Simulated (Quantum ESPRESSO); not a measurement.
Si3N2 in Quantum ESPRESSO: the effect of target pressure

Si3N2:

```xyz
5
Lattice="2.7304 0.0000 0.0000 0.0000 2.7304 0.0000 0.0000 0.0000 7.2430" Properties=species:S:1:pos:R:3 pbc="T T T"
Si    0.0000    0.0000    0.0000
Si    1.3652    0.0000    4.7639
Si    0.0000    1.3652    2.4791
N     1.3652    0.0000    2.7907
N     0.0000    1.3652    4.4523
```

The cell was built by a generator and needn't be a form met in nature.

Alike in all runs:

```yaml
Program: Quantum ESPRESSO 7.5
Task: phonons
Functional: PBEsol
Potentials_or_basis: GBRV 1.5 PBEsol
Cutoff: 612 eV
Density_cutoff: 4898 eV
k_mesh: 8 × 8 × 3
Occupations: cold, width 0.2 eV
Spin: no spin polarisation
```

Each run relaxes the cell or the atoms first.

| target pressure | relaxed volume (Å³/atom) | highest phonon frequency (cm⁻¹) |
| --- | --- | --- |
| -3 GPa | 10.79 | 642 |
| 0 GPa | ? | ? |
| 3 GPa | 10.26 | 667 |
| 8 GPa | 9.95 | 684 |
| 15 GPa | 9.60 | 687 |

Task: What does the run with target pressure 0 GPa give?

Result: Relaxed volume 10.49 Å³/atom; highest phonon frequency 653 cm⁻¹.

Worked out: In Murnaghan's law V^(-B') rises as a straight line in P. The other rows fit best with B' = 6.8, V0 = 10.50 Å³/atom and B0 = 122 GPa, which gives 10.50 Å³/atom at 0 GPa, against the run's 10.49. A parabola through the other rows of the highest phonon frequency, of slope 4.55 cm⁻¹ per GPa there, gives 657 cm⁻¹, against the run's 653.

Caveats: the mesh is thin for the phonons of a metal; some modes are imaginary; the cell is more than 3 GPa from zero pressure, which shifts response properties (some runs).

Timing: 5 timed runs behind this (PBEsol phonon) took 4.2 to 4.5 min of wall time each (median 4.3 min), on 4 MPI ranks of Arm Neoverse V2. The hosts were shared with other jobs.
